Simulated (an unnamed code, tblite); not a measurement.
## A script for ZnSnP$_{2}$ (GFN2-xTB)

These are simulated results from tblite 0.8.0, not measurements. The cell was built from a prototype and was relaxed with r2SCAN in plane waves (unnamed code). It may be hypothetical. All runs are without spin polarisation.

The symmetry is P3m1 (No. 156, trigonal); conventional cell a = 3.989 Å, c = 6.586 Å, 22.69 Å³ an atom. Around Zn lie 4 P at 2.36–2.49 Å; around Sn lie 4 P at 2.46–2.57 Å; around P lie 1 Zn at 2.49 Å and 3 Sn at 2.57 Å; around P lie 3 Zn at 2.36 Å and 1 Sn at 2.46 Å.

tblite solves periodic systems at the zone centre alone, so the script builds a cluster of 3×3×2 conventional cells (72 atoms), which folds in a coarse mesh of k points.

The script, run.py:

```python
import json
from ase import Atoms
from ase.build import make_supercell
from ase.units import Bohr, GPa, Hartree
from tblite.interface import Calculator

atoms = Atoms(['Zn', 'Sn', 'P', 'P'],
              cell=[[3.988756, 0.0, -0.0], [-1.994378, 3.454364, -0.0], [-0.0, -0.0, 6.586031]],
              scaled_positions=[[0.333333, 0.666667, -0.025568], [0.666667, 0.333333, 0.524306], [0.333333, 0.666667, 0.352793], [0.666667, 0.333333, 0.898468]],
              pbc=True)
cluster = make_supercell(atoms, [[3, 0, 0], [0, 3, 0], [0, 0, 2]])
calc = Calculator('GFN2-xTB', cluster.numbers, cluster.positions / Bohr, lattice=cluster.cell[:] / Bohr, periodic=cluster.pbc)
calc.set('temperature', 0.02 / Hartree)
calc.set('max-iter', 150)
res = calc.singlepoint()
levels = res.get('orbital-energies') * Hartree
nv = round(res.get('orbital-occupations').sum() / 2)
cells = len(cluster) // len(atoms)
out = {'energy_per_cell': res.get('energy') * Hartree / cells, 'homo': levels[nv - 1], 'lumo': levels[nv],
       'stress': (-res.get('virial') * Hartree / cluster.get_volume() / GPa).tolist(), 'charges': res.get('charges')[:len(atoms)].tolist(), 'electrons': 2 * nv / cells}
json.dump(out, open('results.json', 'w'))
for key, value in out.items():
    print(key, value)
```

Command: `python run.py`.

What it printed:

```
------------------------------------------------------------
  cycle        total energy    energy error   density error
------------------------------------------------------------
      1     -127.4746626682  -1.2791869E+02   3.5788325E-01
      2      42.80442248105   1.7027909E+02   1.1567857E+00
      3     -134.9869408297  -1.7779136E+02   3.2551466E-01
      4     -139.0922499394  -4.1053091E+00   4.7032562E-01
      5     -131.6377191738   7.4545308E+00   7.8086471E-01
      6     -140.8076157242  -9.1698966E+00   8.0672047E-02
      7     -140.9450770049  -1.3746128E-01   1.8251934E-01
      8     -141.0217034506  -7.6626446E-02   1.5940774E-01
      9     -141.0262634415  -4.5599909E-03   1.7125922E-01
     10     -141.0172189509   9.0444907E-03   1.7125370E-01
     11     -141.0318506692  -1.4631718E-02   1.3522045E-01
     12     -141.0439233623  -1.2072693E-02   1.2418369E-01
     13     -141.0314789710   1.2444391E-02   1.1324852E-01
     14     -141.0249598561   6.5191149E-03   1.1613453E-01
     15     -140.9346620879   9.0297768E-02   1.5100068E-01
     16     -140.9336840206   9.7806736E-04   1.4131521E-01
     17     -140.9565343425  -2.2850322E-02   1.2924568E-01
     18     -140.9509301151   5.6042274E-03   1.0360034E-01
     19     -140.9123992980   3.8530817E-02   7.8396317E-02
     20     -140.8959356501   1.6463648E-02   6.7843804E-02
     21     -140.8451287461   5.0806904E-02   6.0148750E-02
     22     -140.8492622702  -4.1335241E-03   6.2883074E-02
     23     -140.8503419405  -1.0796703E-03   6.3695588E-02
     24     -140.8508915297  -5.4958918E-04   6.4724837E-02
     25     -140.8483246179   2.5669118E-03   6.6499283E-02
     26     -140.8482025265   1.2209135E-04   6.6566540E-02
     27     -140.8630580498  -1.4855523E-02   6.0100233E-02
     28     -140.9087860388  -4.5727989E-02   5.2166921E-02
     29     -140.9940701876  -8.5284149E-02   4.5513989E-02
     30     -141.0208531399  -2.6782952E-02   4.1420362E-02
     31     -141.0266357609  -5.7826210E-03   4.0287843E-02
     32     -141.0293914840  -2.7557230E-03   4.0476325E-02
     33     -141.0572338139  -2.7842330E-02   3.6573716E-02
     34     -141.0733855415  -1.6151728E-02   3.0279595E-02
     35     -141.0793236980  -5.9381565E-03   2.1999912E-02
     36     -141.0805364972  -1.2127992E-03   1.9606981E-02
     37     -141.0834617179  -2.9252207E-03   1.2258906E-02
     38     -141.0831544562   3.0726167E-04   1.2773599E-02
     39     -141.0833240610  -1.6960479E-04   1.2788299E-02
     40     -141.0837144652  -3.9040414E-04   1.2959554E-02
     41     -141.0841792309  -4.6476576E-04   1.2029121E-02
     42     -141.0854243751  -1.2451441E-03   8.1508044E-03
     43     -141.0860414658  -6.1709074E-04   6.4489573E-03
     44     -141.0860155642   2.5901626E-05   6.4801159E-03
     45     -141.0861984799  -1.8291571E-04   5.8866142E-03
     46     -141.0866525329  -4.5405306E-04   4.6927549E-03
     47     -141.0870679226  -4.1538961E-04   3.2565666E-03
     48     -141.0871265222  -5.8599649E-05   2.8493959E-03
     49     -141.0871826691  -5.6146872E-05   2.1962868E-03
     50     -141.0872072465  -2.4577464E-05   2.1005392E-03
     51     -141.0872584234  -5.1176871E-05   1.7930434E-03
     52     -141.0873101216  -5.1698224E-05   1.4054679E-03
     53     -141.0873222351  -1.2113467E-05   1.2298139E-03
     54     -141.0873583213  -3.6086221E-05   7.3711544E-04
     55     -141.0873599394  -1.6180967E-06   7.3832643E-04
     56     -141.0873597598   1.7958877E-07   7.4846061E-04
     57     -141.0873769568  -1.7196966E-05   5.0743703E-04
     58     -141.0873803063  -3.3494775E-06   4.5516093E-04
     59     -141.0873805558  -2.4956529E-07   4.5206788E-04
     60     -141.0873816403  -1.0844522E-06   4.3293485E-04
     61     -141.0873850136  -3.3733400E-06   3.4331906E-04
     62     -141.0873873846  -2.3709972E-06   2.4608611E-04
     63     -141.0873880053  -6.2069986E-07   2.5402967E-04
     64     -141.0873885423  -5.3700566E-07   2.7743399E-04
     65     -141.0873895430  -1.0006601E-06   1.9834530E-04
     66     -141.0873898940  -3.5097230E-07   1.6727700E-04
     67     -141.0873905145  -6.2048861E-07   9.2200780E-05
     68     -141.0873904824   3.2101354E-08   9.7135829E-05
     69     -141.0873903582   1.2413736E-07   1.1839300E-04
     70     -141.0873902896   6.8570699E-08   1.3216784E-04
     71     -141.0873902792   1.0433610E-08   1.4086946E-04
     72     -141.0873904724  -1.9313802E-07   1.0713421E-04
     73     -141.0873905334  -6.1026412E-08   7.7542933E-05
     74     -141.0873905806  -4.7207777E-08   6.8607332E-05
     75     -141.0873905786   2.0205846E-09   6.9549899E-05
     76     -141.0873905786  -9.0949470E-12   6.9544698E-05
     77     -141.0873905783   3.0519232E-10   7.0085496E-05
     78     -141.0873905766   1.6313493E-09   7.1027433E-05
     79     -141.0873905735   3.1546961E-09   7.3020090E-05
     80     -141.0873905984  -2.4907195E-08   6.6472315E-05
     81     -141.0873905727   2.5690667E-08   6.6718922E-05
     82     -141.0873905851  -1.2436118E-08   6.4677656E-05
     83     -141.0873906076  -2.2427969E-08   6.5349580E-05
     84     -141.0873906244  -1.6872860E-08   7.1843086E-05
     85     -141.0873906480  -2.3592264E-08   5.7007209E-05
     86     -141.0873906686  -2.0522748E-08   5.3095707E-05
     87     -141.0873906624   6.1839103E-09   5.7018374E-05
     88     -141.0873906539   8.4615124E-09   5.1989382E-05
     89     -141.0873906551  -1.1682459E-09   5.2657246E-05
     90     -141.0873906670  -1.1904973E-08   5.2280566E-05
     91     -141.0873906737  -6.6771406E-09   4.3892984E-05
     92     -141.0873906820  -8.3324210E-09   2.8814459E-05
     93     -141.0873906791   2.8674094E-09   3.7322010E-05
     94     -141.0873906762   2.9016007E-09   4.2558271E-05
     95     -141.0873906795  -3.2993626E-09   3.6269953E-05
     96     -141.0873906746   4.8904951E-09   4.4334232E-05
     97     -141.0873906706   3.9914880E-09   5.2957694E-05
     98     -141.0873906816  -1.0990561E-08   5.2830389E-05
     99     -141.0873907035  -2.1901940E-08   1.7275676E-05
------------------------------------------------------------

energy_per_cell -213.28796953358437
homo -9.114969601052174
lumo -9.114967707171388
stress [[1.5501702461412425, 9.337631366410079e-05, -2.0568671362824194e-05], [9.337631366411765e-05, 1.5502782708071805, 1.1949545493234859e-05], [-2.0568671362875683e-05, 1.1949545493278496e-05, 1.955554461853648]]
charges [0.07142747715662534, 0.09707066700462658, -0.09076909765881984, -0.07773296727171074]
electrons 16.0
```

The cycle table is in hartree for the whole cluster, and the lines after it are in eV (the energy for one cell). The printed stress is in GPa and positive in compression, and the pressure is its mean diagonal.

GFN2-xTB gives no gap at the points read. On the same cell, plane-wave PBE (unnamed code, 12×12×4 k points and the special points) gives no gap (an overlap of 0.01 eV at the points read) and r2SCAN a level spacing of 0.01 eV, too small to call a gap; on shared hosts these took about 32 and 84 core-seconds on the 4-atom cell. Spin-orbit coupling, left out in all these runs, can cut or reorder the gap by tenths of an eV, up to about 1 eV with Pb or Bi.

The same script was run on cells scaled at fixed shape and fractional coordinates:

```json
{"volume (Å³/atom)": "19.96", "energy (meV/atom)": "91.3", "pressure (GPa, positive in compression)": "9.95", "gap (eV)": "0.32"}
{"volume (Å³/atom)": "21.33", "energy (meV/atom)": "29.0", "pressure (GPa, positive in compression)": "5.00", "gap (eV)": "0.04"}
{"volume (Å³/atom)": "22.69", "energy (meV/atom)": "0.0", "pressure (GPa, positive in compression)": "1.69", "gap (eV)": "0.00"}
{"volume (Å³/atom)": "24.05", "energy (meV/atom)": "-1.7", "pressure (GPa, positive in compression)": "-1.12", "gap (eV)": "0.00"}
{"volume (Å³/atom)": "25.41", "energy (meV/atom)": "16.7", "pressure (GPa, positive in compression)": "-3.06", "gap (eV)": "0.00"}
```

A Birch-Murnaghan fit puts the minimum at 23.48 Å³/atom, 3.5 % above the given cell, with a bulk modulus of 46.4 GPa at fixed shape.

xTB was fitted mostly to molecules, and a small cluster samples few k points, so gaps, pressures and kinks along a curve can be far from a solid's.

No spin-orbit coupling is included; it can move band edges with weight on the heavy atoms by tenths of an eV.
